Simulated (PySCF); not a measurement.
# Al2BH6O8−, a cluster of ions: interaction energy, part 3 of 4

PySCF 2.14.0. Atoms count from 0, parts from 1. Earlier steps stand in the parts before.

## Step 7: Interaction energy: 1.64 Å

Job settings and geometry (Å):

```
{"job": {"kind": "inter", "xc": "wB97M-D3(BJ)", "basis": "def2-SVP"}, "charge": -1, "multiplicity": 1, "parts": [{"atoms": "0-4", "charge": 1, "multiplicity": 1}, {"atoms": "5-13", "charge": -1, "multiplicity": 1}, {"atoms": "14-16", "charge": -1, "multiplicity": 1}]}
Al    -0.584719     0.290366     0.402885
O      0.879502     0.167534     1.233497
O     -0.548860    -0.705352    -0.960077
H      1.179551     0.583736     2.028093
H     -1.205367    -0.864101    -1.622661
O     -2.037057     0.304643     1.345480
Al    -2.664250     2.200708     0.893367
O     -2.594697     2.536137     2.576399
O     -1.020055     1.993746    -0.000274
O     -4.021795     1.483798     0.124845
H     -2.583514    -0.213130     1.919035
H     -2.715216     3.404494     2.932487
H     -0.619932     2.678255    -0.525333
H     -4.649153     1.962447    -0.397147
O     -3.532104     6.010997    -0.295482
B     -3.164786     4.885772     0.004532
O     -2.775108     3.728702     0.304501
```

With the program's defaults for keys left out, this is: wB97M-D3(BJ)/def2-SVP interaction energy, counterpoise and uncorrected, gas phase.

The log of the run:

```text
part 1, own basis, geometry of the cluster: E = -393.7106592138 (as before)

part 2, own basis, geometry of the cluster: E = -545.6447596338 (as before)

part 3, own basis, geometry of the cluster
coarse grid: 15544 points
cycle   1  E = -175.1254214403  dE =  2.823e-01  |g| = 1.048e+00  |ddm| = 2.203e+00
cycle   2  E = -175.0925456110  dE =  3.288e-02  |g| = 1.188e+00  |ddm| = 1.299e+00
cycle   3  E = -175.3425778729  dE = -2.500e-01  |g| = 3.150e-02  |ddm| = 7.109e-01
cycle   4  E = -175.3429979433  dE = -4.201e-04  |g| = 2.293e-02  |ddm| = 5.267e-02
cycle   5  E = -175.3430989066  dE = -1.010e-04  |g| = 1.074e-02  |ddm| = 2.227e-02
cycle   6  E = -175.3431270633  dE = -2.816e-05  |g| = 1.726e-03  |ddm| = 1.220e-02
cycle   7  E = -175.3431282112  dE = -1.148e-06  |g| = 2.882e-04  |ddm| = 2.758e-03
final grid: 33624 points
cycle   8  E = -175.3430983157  dE = -6.597e-08  |g| = 1.129e-04  |ddm| = 8.223e-04
cycle   9  E = -175.3430983236  dE = -7.921e-09  |g| = 8.558e-05  |ddm| = 3.003e-04
cycle  10  E = -175.3430983253  dE = -1.699e-09  |g| = 4.306e-05  |ddm| = 9.229e-05
cycle  11  E = -175.3430983261  dE = -7.345e-10  |g| = 8.290e-06  |ddm| = 9.171e-05
converged SCF energy = -175.3430983261

part 1, own basis, relaxed alone: E = -393.7521099390 (as before)

part 2, own basis, relaxed alone: E = -545.7708802571 (as before)

part 3, own basis, relaxed alone: E = -175.3448650227 (as before)

cluster
final grid: 156888 points
cycle   1  E = -1115.2837389113  dE = -3.093e-01  |g| = 2.585e-01  |ddm| = 1.999e+00
cycle   2  E = -1115.3003508585  dE = -1.661e-02  |g| = 1.635e-01  |ddm| = 5.069e-01
cycle   3  E = -1115.3051894416  dE = -4.839e-03  |g| = 6.126e-02  |ddm| = 1.534e-01
cycle   4  E = -1115.3060222339  dE = -8.328e-04  |g| = 1.824e-02  |ddm| = 6.306e-02
cycle   5  E = -1115.3061213544  dE = -9.912e-05  |g| = 9.694e-03  |ddm| = 3.029e-02
cycle   6  E = -1115.3061417419  dE = -2.039e-05  |g| = 1.513e-03  |ddm| = 9.042e-03
cycle   7  E = -1115.3061429205  dE = -1.179e-06  |g| = 6.055e-04  |ddm| = 3.748e-03
cycle   8  E = -1115.3061430424  dE = -1.219e-07  |g| = 2.297e-04  |ddm| = 1.066e-03
cycle   9  E = -1115.3061430606  dE = -1.820e-08  |g| = 4.534e-05  |ddm| = 4.234e-04
cycle  10  E = -1115.3061430621  dE = -1.457e-09  |g| = 1.208e-05  |ddm| = 1.290e-04
cycle  11  E = -1115.3061430622  dE = -1.410e-10  |g| = 4.338e-06  |ddm| = 4.683e-05
converged SCF energy = -1115.3061430622

part 1 in the basis of the cluster
final grid: 156888 points
cycle   1  E = -393.7148727557  dE = -4.215e-03  |g| = 1.262e-02  |ddm| = 3.679e-01
cycle   2  E = -393.7149538537  dE = -8.110e-05  |g| = 4.224e-03  |ddm| = 5.675e-02
cycle   3  E = -393.7149562167  dE = -2.363e-06  |g| = 4.180e-03  |ddm| = 1.210e-02
cycle   4  E = -393.7149596605  dE = -3.444e-06  |g| = 2.885e-04  |ddm| = 3.552e-03
cycle   5  E = -393.7149596949  dE = -3.438e-08  |g| = 4.852e-05  |ddm| = 7.273e-04
cycle   6  E = -393.7149596969  dE = -2.044e-09  |g| = 1.345e-05  |ddm| = 1.378e-04
cycle   7  E = -393.7149596970  dE = -1.299e-10  |g| = 5.264e-06  |ddm| = 2.540e-05
converged SCF energy = -393.7149596970

part 2 in the basis of the cluster
final grid: 156888 points
cycle   1  E = -545.6747693335  dE = -2.999e-02  |g| = 6.425e-02  |ddm| = 1.273e+00
cycle   2  E = -545.6768034082  dE = -2.034e-03  |g| = 4.538e-02  |ddm| = 3.091e-01
cycle   3  E = -545.6772830089  dE = -4.796e-04  |g| = 1.902e-02  |ddm| = 9.894e-02
cycle   4  E = -545.6774183588  dE = -1.353e-04  |g| = 2.720e-03  |ddm| = 7.050e-02
cycle   5  E = -545.6774213888  dE = -3.030e-06  |g| = 1.697e-03  |ddm| = 7.924e-03
cycle   6  E = -545.6774222952  dE = -9.063e-07  |g| = 3.436e-04  |ddm| = 3.362e-03
cycle   7  E = -545.6774223598  dE = -6.460e-08  |g| = 1.024e-04  |ddm| = 8.793e-04
cycle   8  E = -545.6774223694  dE = -9.651e-09  |g| = 7.174e-05  |ddm| = 3.431e-04
cycle   9  E = -545.6774223724  dE = -2.954e-09  |g| = 1.823e-05  |ddm| = 1.698e-04
cycle  10  E = -545.6774223729  dE = -4.748e-10  |g| = 4.582e-06  |ddm| = 8.029e-05
converged SCF energy = -545.6774223729

part 3 in the basis of the cluster
final grid: 156888 points
cycle   1  E = -175.3603586754  dE = -1.725e-02  |g| = 4.802e-02  |ddm| = 8.241e-01
cycle   2  E = -175.3614156570  dE = -1.057e-03  |g| = 3.467e-02  |ddm| = 1.395e-01
cycle   3  E = -175.3616564756  dE = -2.408e-04  |g| = 1.631e-02  |ddm| = 3.813e-02
cycle   4  E = -175.3617245067  dE = -6.803e-05  |g| = 4.064e-03  |ddm| = 2.030e-02
cycle   5  E = -175.3617279075  dE = -3.401e-06  |g| = 7.835e-04  |ddm| = 3.447e-03
cycle   6  E = -175.3617281293  dE = -2.218e-07  |g| = 1.500e-04  |ddm| = 1.668e-03
cycle   7  E = -175.3617281377  dE = -8.395e-09  |g| = 2.271e-05  |ddm| = 3.666e-04
cycle   8  E = -175.3617281382  dE = -4.442e-10  |g| = 4.441e-06  |ddm| = 8.624e-05
converged SCF energy = -175.3617281382

Interaction energy (kcal/mol)
  counterpoise     -351.737
  uncorrected      -386.607
  dispersion part    -5.332
  deformation       106.251
  binding          -245.487

Decomposition of the uncorrected value (kcal/mol)
  electrostatic    -450.553
  Pauli             277.412
  orbital          -208.135
  dispersion         -5.332

Charge of each part in the cluster: 0.638 -0.842 -0.796
```

Run time: 5.9 min. Hardware: 1 thread of Intel Xeon at 2.50GHz, shared host; peak memory 0.7 GiB.

Counterpoise interaction energy: -351.7 kcal/mol.

## Step 8: Interaction energy: 2.74 Å

Settings changed since step 7:

```diff
@@ -15,4 +15,4 @@
 H     -4.649153     1.962447    -0.397147
-O     -3.532104     6.010997    -0.295482
-B     -3.164786     4.885772     0.004532
-O     -2.775108     3.728702     0.304501
+O     -3.606010     7.029660    -0.688060
+B     -3.238692     5.904434    -0.388045
+O     -2.849014     4.747365    -0.088077
```

Level: wB97M-D3(BJ)/def2-SVP interaction energy, counterpoise and uncorrected, gas phase.

The log of the run:

```text
part 1, own basis, geometry of the cluster: E = -393.7106592138 (as before)

part 2, own basis, geometry of the cluster: E = -545.6447596338 (as before)

part 3, own basis, geometry of the cluster: E = -175.3430983339 (as before)

part 1, own basis, relaxed alone: E = -393.7521099390 (as before)

part 2, own basis, relaxed alone: E = -545.7708802571 (as before)

part 3, own basis, relaxed alone: E = -175.3448650227 (as before)

cluster
final grid: 156888 points
cycle   1  E = -1115.2571174600  dE = -2.412e-01  |g| = 2.592e-01  |ddm| = 1.698e+00
cycle   2  E = -1115.2720833157  dE = -1.497e-02  |g| = 1.851e-01  |ddm| = 4.772e-01
cycle   3  E = -1115.2784065153  dE = -6.323e-03  |g| = 4.894e-02  |ddm| = 1.500e-01
cycle   4  E = -1115.2790987190  dE = -6.922e-04  |g| = 1.401e-02  |ddm| = 5.873e-02
cycle   5  E = -1115.2791773190  dE = -7.860e-05  |g| = 8.951e-03  |ddm| = 2.976e-02
cycle   6  E = -1115.2791941423  dE = -1.682e-05  |g| = 1.614e-03  |ddm| = 7.225e-03
cycle   7  E = -1115.2791952144  dE = -1.072e-06  |g| = 8.126e-04  |ddm| = 3.337e-03
cycle   8  E = -1115.2791953891  dE = -1.747e-07  |g| = 2.006e-04  |ddm| = 1.029e-03
cycle   9  E = -1115.2791954071  dE = -1.804e-08  |g| = 3.704e-05  |ddm| = 4.476e-04
cycle  10  E = -1115.2791954084  dE = -1.268e-09  |g| = 1.266e-05  |ddm| = 1.135e-04
cycle  11  E = -1115.2791954085  dE = -1.287e-10  |g| = 8.702e-06  |ddm| = 4.104e-05
converged SCF energy = -1115.2791954085

part 1 in the basis of the cluster
final grid: 156888 points
cycle   1  E = -393.7148072497  dE = -4.150e-03  |g| = 1.252e-02  |ddm| = 3.505e-01
cycle   2  E = -393.7148872335  dE = -7.998e-05  |g| = 4.163e-03  |ddm| = 5.434e-02
cycle   3  E = -393.7148895462  dE = -2.313e-06  |g| = 4.129e-03  |ddm| = 1.170e-02
cycle   4  E = -393.7148929045  dE = -3.358e-06  |g| = 2.864e-04  |ddm| = 3.466e-03
cycle   5  E = -393.7148929381  dE = -3.356e-08  |g| = 4.791e-05  |ddm| = 7.032e-04
cycle   6  E = -393.7148929400  dE = -1.973e-09  |g| = 1.312e-05  |ddm| = 1.339e-04
cycle   7  E = -393.7148929402  dE = -1.261e-10  |g| = 4.346e-06  |ddm| = 2.484e-05
converged SCF energy = -393.7148929402

part 2 in the basis of the cluster
final grid: 156888 points
cycle   1  E = -545.6710866392  dE = -2.631e-02  |g| = 6.120e-02  |ddm| = 1.245e+00
cycle   2  E = -545.6729898057  dE = -1.903e-03  |g| = 4.298e-02  |ddm| = 3.193e-01
cycle   3  E = -545.6734272517  dE = -4.374e-04  |g| = 1.850e-02  |ddm| = 9.842e-02
cycle   4  E = -545.6735557822  dE = -1.285e-04  |g| = 2.484e-03  |ddm| = 7.368e-02
cycle   5  E = -545.6735584570  dE = -2.675e-06  |g| = 1.589e-03  |ddm| = 7.453e-03
cycle   6  E = -545.6735592642  dE = -8.073e-07  |g| = 3.246e-04  |ddm| = 3.097e-03
cycle   7  E = -545.6735593269  dE = -6.266e-08  |g| = 1.061e-04  |ddm| = 8.176e-04
cycle   8  E = -545.6735593384  dE = -1.147e-08  |g| = 7.343e-05  |ddm| = 3.717e-04
cycle   9  E = -545.6735593419  dE = -3.525e-09  |g| = 1.824e-05  |ddm| = 1.925e-04
cycle  10  E = -545.6735593424  dE = -5.533e-10  |g| = 4.691e-06  |ddm| = 9.037e-05
converged SCF energy = -545.6735593424

part 3 in the basis of the cluster
final grid: 156888 points
cycle   1  E = -175.3526045485  dE = -9.498e-03  |g| = 3.372e-02  |ddm| = 5.399e-01
cycle   2  E = -175.3533235833  dE = -7.190e-04  |g| = 2.228e-02  |ddm| = 1.098e-01
cycle   3  E = -175.3534332604  dE = -1.097e-04  |g| = 1.302e-02  |ddm| = 2.892e-02
cycle   4  E = -175.3534797824  dE = -4.652e-05  |g| = 2.523e-03  |ddm| = 1.741e-02
cycle   5  E = -175.3534811655  dE = -1.383e-06  |g| = 6.153e-04  |ddm| = 2.210e-03
cycle   6  E = -175.3534813102  dE = -1.446e-07  |g| = 1.179e-04  |ddm| = 1.300e-03
cycle   7  E = -175.3534813166  dE = -6.437e-09  |g| = 2.127e-05  |ddm| = 3.077e-04
cycle   8  E = -175.3534813173  dE = -6.354e-10  |g| = 5.326e-06  |ddm| = 9.870e-05
converged SCF energy = -175.3534813173

Interaction energy (kcal/mol)
  counterpoise     -341.185
  uncorrected      -368.413
  dispersion part    -4.048
  deformation       106.251
  binding          -234.934

Decomposition of the uncorrected value (kcal/mol)
  electrostatic    -338.890
  Pauli             139.727
  orbital          -165.201
  dispersion         -4.048

Charge of each part in the cluster: 0.659 -0.751 -0.908
```

Run time: 5.5 min. Hardware: 1 thread of Intel Xeon at 2.50GHz, shared host; peak memory 0.7 GiB.

In short: -341.2 kcal/mol with counterpoise, basis-set superposition error 27.23.

## Step 9: Interaction energy: 1.55 Å

Settings changed since step 8:

```diff
@@ -15,4 +15,4 @@
 H     -4.649153     1.962447    -0.397147
-O     -3.606010     7.029660    -0.688060
-B     -3.238692     5.904434    -0.388045
-O     -2.849014     4.747365    -0.088077
+O     -3.525945     5.926108    -0.262767
+B     -3.158627     4.800883     0.037247
+O     -2.768950     3.643813     0.337215
```

Level: wB97M-D3(BJ)/def2-SVP interaction energy, counterpoise and uncorrected, gas phase.

The log of the run:

```text
part 1, own basis, geometry of the cluster: E = -393.7106592138 (as before)

part 2, own basis, geometry of the cluster: E = -545.6447596338 (as before)

part 3, own basis, geometry of the cluster
coarse grid: 15544 points
cycle   1  E = -175.1254214850  dE =  2.823e-01  |g| = 1.048e+00  |ddm| = 2.203e+00
cycle   2  E = -175.0925458337  dE =  3.288e-02  |g| = 1.188e+00  |ddm| = 1.299e+00
cycle   3  E = -175.3425778660  dE = -2.500e-01  |g| = 3.150e-02  |ddm| = 7.109e-01
cycle   4  E = -175.3429979373  dE = -4.201e-04  |g| = 2.293e-02  |ddm| = 5.267e-02
cycle   5  E = -175.3430988984  dE = -1.010e-04  |g| = 1.074e-02  |ddm| = 2.227e-02
cycle   6  E = -175.3431270550  dE = -2.816e-05  |g| = 1.726e-03  |ddm| = 1.220e-02
cycle   7  E = -175.3431282029  dE = -1.148e-06  |g| = 2.882e-04  |ddm| = 2.758e-03
final grid: 33624 points
cycle   8  E = -175.3430983076  dE = -6.597e-08  |g| = 1.129e-04  |ddm| = 8.223e-04
cycle   9  E = -175.3430983155  dE = -7.921e-09  |g| = 8.558e-05  |ddm| = 3.003e-04
cycle  10  E = -175.3430983172  dE = -1.699e-09  |g| = 4.306e-05  |ddm| = 9.229e-05
cycle  11  E = -175.3430983179  dE = -7.346e-10  |g| = 8.290e-06  |ddm| = 9.171e-05
converged SCF energy = -175.3430983179

part 1, own basis, relaxed alone: E = -393.7521099390 (as before)

part 2, own basis, relaxed alone: E = -545.7708802571 (as before)

part 3, own basis, relaxed alone: E = -175.3448650227 (as before)

cluster
final grid: 156888 points
cycle   1  E = -1115.2556462793  dE = -3.166e-01  |g| = 2.757e-01  |ddm| = 2.107e+00
cycle   2  E = -1115.2718893134  dE = -1.624e-02  |g| = 1.900e-01  |ddm| = 5.288e-01
cycle   3  E = -1115.2783235592  dE = -6.434e-03  |g| = 6.664e-02  |ddm| = 1.703e-01
cycle   4  E = -1115.2792781073  dE = -9.545e-04  |g| = 1.903e-02  |ddm| = 6.542e-02
cycle   5  E = -1115.2793862816  dE = -1.082e-04  |g| = 1.017e-02  |ddm| = 3.201e-02
cycle   6  E = -1115.2794092037  dE = -2.292e-05  |g| = 1.526e-03  |ddm| = 9.920e-03
cycle   7  E = -1115.2794104479  dE = -1.244e-06  |g| = 6.179e-04  |ddm| = 3.896e-03
cycle   8  E = -1115.2794105786  dE = -1.307e-07  |g| = 2.361e-04  |ddm| = 1.132e-03
cycle   9  E = -1115.2794105979  dE = -1.930e-08  |g| = 4.600e-05  |ddm| = 4.386e-04
cycle  10  E = -1115.2794105994  dE = -1.569e-09  |g| = 1.273e-05  |ddm| = 1.353e-04
cycle  11  E = -1115.2794105996  dE = -1.510e-10  |g| = 5.666e-06  |ddm| = 4.820e-05
converged SCF energy = -1115.2794105996

part 1 in the basis of the cluster
final grid: 156888 points
cycle   1  E = -393.7148802091  dE = -4.223e-03  |g| = 1.264e-02  |ddm| = 3.701e-01
cycle   2  E = -393.7149614532  dE = -8.124e-05  |g| = 4.231e-03  |ddm| = 5.707e-02
cycle   3  E = -393.7149638234  dE = -2.370e-06  |g| = 4.186e-03  |ddm| = 1.216e-02
cycle   4  E = -393.7149672769  dE = -3.453e-06  |g| = 2.889e-04  |ddm| = 3.563e-03
cycle   5  E = -393.7149673114  dE = -3.452e-08  |g| = 4.862e-05  |ddm| = 7.313e-04
cycle   6  E = -393.7149673134  dE = -2.050e-09  |g| = 1.350e-05  |ddm| = 1.385e-04
cycle   7  E = -393.7149673136  dE = -1.324e-10  |g| = 5.386e-06  |ddm| = 2.548e-05
converged SCF energy = -393.7149673136

part 2 in the basis of the cluster
final grid: 156888 points
cycle   1  E = -545.6752459389  dE = -3.047e-02  |g| = 6.459e-02  |ddm| = 1.292e+00
cycle   2  E = -545.6772973368  dE = -2.051e-03  |g| = 4.563e-02  |ddm| = 3.090e-01
cycle   3  E = -545.6777817098  dE = -4.844e-04  |g| = 1.909e-02  |ddm| = 9.941e-02
cycle   4  E = -545.6779180036  dE = -1.363e-04  |g| = 2.736e-03  |ddm| = 7.031e-02
cycle   5  E = -545.6779210667  dE = -3.063e-06  |g| = 1.716e-03  |ddm| = 7.982e-03
cycle   6  E = -545.6779219897  dE = -9.230e-07  |g| = 3.416e-04  |ddm| = 3.403e-03
cycle   7  E = -545.6779220542  dE = -6.451e-08  |g| = 1.027e-04  |ddm| = 8.845e-04
cycle   8  E = -545.6779220639  dE = -9.649e-09  |g| = 7.175e-05  |ddm| = 3.457e-04
cycle   9  E = -545.6779220668  dE = -2.939e-09  |g| = 1.836e-05  |ddm| = 1.700e-04
cycle  10  E = -545.6779220673  dE = -4.702e-10  |g| = 4.609e-06  |ddm| = 8.041e-05
converged SCF energy = -545.6779220673

part 3 in the basis of the cluster
final grid: 156888 points
cycle   1  E = -175.3611139664  dE = -1.801e-02  |g| = 4.921e-02  |ddm| = 8.739e-01
cycle   2  E = -175.3621950259  dE = -1.081e-03  |g| = 3.578e-02  |ddm| = 1.428e-01
cycle   3  E = -175.3624501695  dE = -2.551e-04  |g| = 1.652e-02  |ddm| = 3.889e-02
cycle   4  E = -175.3625196057  dE = -6.944e-05  |g| = 4.193e-03  |ddm| = 2.054e-02
cycle   5  E = -175.3625232128  dE = -3.607e-06  |g| = 7.960e-04  |ddm| = 3.570e-03
cycle   6  E = -175.3625234415  dE = -2.287e-07  |g| = 1.504e-04  |ddm| = 1.719e-03
cycle   7  E = -175.3625234500  dE = -8.502e-09  |g| = 2.322e-05  |ddm| = 3.707e-04
cycle   8  E = -175.3625234504  dE = -4.518e-10  |g| = 4.439e-06  |ddm| = 8.723e-05
converged SCF energy = -175.3625234504

Interaction energy (kcal/mol)
  counterpoise     -334.269
  uncorrected      -369.957
  dispersion part    -5.455
  deformation       106.251
  binding          -228.018

Decomposition of the uncorrected value (kcal/mol)
  electrostatic    -477.906
  Pauli             326.985
  orbital          -213.580
  dispersion         -5.455

Charge of each part in the cluster: 0.636 -0.839 -0.797
```

Wall time 5.8 min (1 thread of Intel Xeon at 2.50GHz, shared host); peak memory 0.69 GiB.

Counterpoise interaction energy: -334.3 kcal/mol.

## Step 10: Interaction energy: 1.46 Å

Settings changed since step 9:

```diff
@@ -15,4 +15,4 @@
 H     -4.649153     1.962447    -0.397147
-O     -3.525945     5.926108    -0.262767
-B     -3.158627     4.800883     0.037247
-O     -2.768950     3.643813     0.337215
+O     -3.519786     5.841220    -0.230053
+B     -3.152468     4.715994     0.069962
+O     -2.762791     3.558925     0.369930
```

Level: wB97M-D3(BJ)/def2-SVP interaction energy, counterpoise and uncorrected, gas phase.

The log of the run:

```text
part 1, own basis, geometry of the cluster: E = -393.7106592138 (as before)

part 2, own basis, geometry of the cluster: E = -545.6447596338 (as before)

part 3, own basis, geometry of the cluster: E = -175.3430983445 (as before)

part 1, own basis, relaxed alone: E = -393.7521099390 (as before)

part 2, own basis, relaxed alone: E = -545.7708802571 (as before)

part 3, own basis, relaxed alone: E = -175.3448650227 (as before)

cluster
final grid: 156888 points
cycle   1  E = -1115.2073303012  dE = -3.237e-01  |g| = 3.049e-01  |ddm| = 2.257e+00
cycle   2  E = -1115.2228405132  dE = -1.551e-02  |g| = 2.337e-01  |ddm| = 5.627e-01
cycle   3  E = -1115.2325325101  dE = -9.692e-03  |g| = 6.975e-02  |ddm| = 1.968e-01
cycle   4  E = -1115.2335646270  dE = -1.032e-03  |g| = 2.040e-02  |ddm| = 6.810e-02
cycle   5  E = -1115.2336837831  dE = -1.192e-04  |g| = 1.086e-02  |ddm| = 3.337e-02
cycle   6  E = -1115.2337105715  dE = -2.679e-05  |g| = 1.511e-03  |ddm| = 1.115e-02
cycle   7  E = -1115.2337118762  dE = -1.305e-06  |g| = 6.183e-04  |ddm| = 4.077e-03
cycle   8  E = -1115.2337120125  dE = -1.363e-07  |g| = 2.443e-04  |ddm| = 1.197e-03
cycle   9  E = -1115.2337120329  dE = -2.037e-08  |g| = 4.730e-05  |ddm| = 4.517e-04
cycle  10  E = -1115.2337120346  dE = -1.679e-09  |g| = 1.438e-05  |ddm| = 1.422e-04
cycle  11  E = -1115.2337120348  dE = -1.610e-10  |g| = 8.672e-06  |ddm| = 4.764e-05
converged SCF energy = -1115.2337120348

part 1 in the basis of the cluster
final grid: 156888 points
cycle   1  E = -393.7148887163  dE = -4.231e-03  |g| = 1.265e-02  |ddm| = 3.727e-01
cycle   2  E = -393.7149701270  dE = -8.141e-05  |g| = 4.239e-03  |ddm| = 5.742e-02
cycle   3  E = -393.7149725056  dE = -2.379e-06  |g| = 4.192e-03  |ddm| = 1.222e-02
cycle   4  E = -393.7149759701  dE = -3.465e-06  |g| = 2.895e-04  |ddm| = 3.578e-03
cycle   5  E = -393.7149760048  dE = -3.469e-08  |g| = 4.875e-05  |ddm| = 7.360e-04
cycle   6  E = -393.7149760069  dE = -2.061e-09  |g| = 1.357e-05  |ddm| = 1.391e-04
cycle   7  E = -393.7149760070  dE = -1.347e-10  |g| = 5.515e-06  |ddm| = 2.560e-05
converged SCF energy = -393.7149760070

part 2 in the basis of the cluster
final grid: 156888 points
cycle   1  E = -545.6757858899  dE = -3.101e-02  |g| = 6.497e-02  |ddm| = 1.325e+00
cycle   2  E = -545.6778567941  dE = -2.071e-03  |g| = 4.590e-02  |ddm| = 3.095e-01
cycle   3  E = -545.6783462731  dE = -4.895e-04  |g| = 1.916e-02  |ddm| = 1.001e-01
cycle   4  E = -545.6784836397  dE = -1.374e-04  |g| = 2.750e-03  |ddm| = 7.018e-02
cycle   5  E = -545.6784867361  dE = -3.096e-06  |g| = 1.739e-03  |ddm| = 8.053e-03
cycle   6  E = -545.6784876799  dE = -9.438e-07  |g| = 3.373e-04  |ddm| = 3.455e-03
cycle   7  E = -545.6784877440  dE = -6.409e-08  |g| = 1.033e-04  |ddm| = 8.874e-04
cycle   8  E = -545.6784877537  dE = -9.696e-09  |g| = 7.181e-05  |ddm| = 3.509e-04
cycle   9  E = -545.6784877566  dE = -2.941e-09  |g| = 1.853e-05  |ddm| = 1.718e-04
cycle  10  E = -545.6784877571  dE = -4.729e-10  |g| = 4.658e-06  |ddm| = 8.094e-05
converged SCF energy = -545.6784877571

part 3 in the basis of the cluster
final grid: 156888 points
cycle   1  E = -175.3618329389  dE = -1.873e-02  |g| = 5.039e-02  |ddm| = 9.421e-01
cycle   2  E = -175.3629366247  dE = -1.104e-03  |g| = 3.689e-02  |ddm| = 1.471e-01
cycle   3  E = -175.3632065195  dE = -2.699e-04  |g| = 1.673e-02  |ddm| = 3.968e-02
cycle   4  E = -175.3632772926  dE = -7.077e-05  |g| = 4.320e-03  |ddm| = 2.084e-02
cycle   5  E = -175.3632811081  dE = -3.816e-06  |g| = 8.048e-04  |ddm| = 3.706e-03
cycle   6  E = -175.3632813427  dE = -2.346e-07  |g| = 1.510e-04  |ddm| = 1.799e-03
cycle   7  E = -175.3632813514  dE = -8.666e-09  |g| = 2.362e-05  |ddm| = 3.795e-04
cycle   8  E = -175.3632813518  dE = -4.616e-10  |g| = 4.475e-06  |ddm| = 8.832e-05
converged SCF energy = -175.3632813518

Interaction energy (kcal/mol)
  counterpoise     -304.858
  uncorrected      -341.383
  dispersion part    -5.557
  deformation       106.251
  binding          -198.607

Decomposition of the uncorrected value (kcal/mol)
  electrostatic    -510.685
  Pauli             394.536
  orbital          -219.677
  dispersion         -5.557

Charge of each part in the cluster: 0.634 -0.832 -0.802
```

Run time: 6.6 min. Hardware: 1 thread of Intel Xeon at 2.50GHz, shared host; peak memory 0.69 GiB.

Counterpoise interaction energy: -304.9 kcal/mol.

(Part 3 of 4 ends here.)
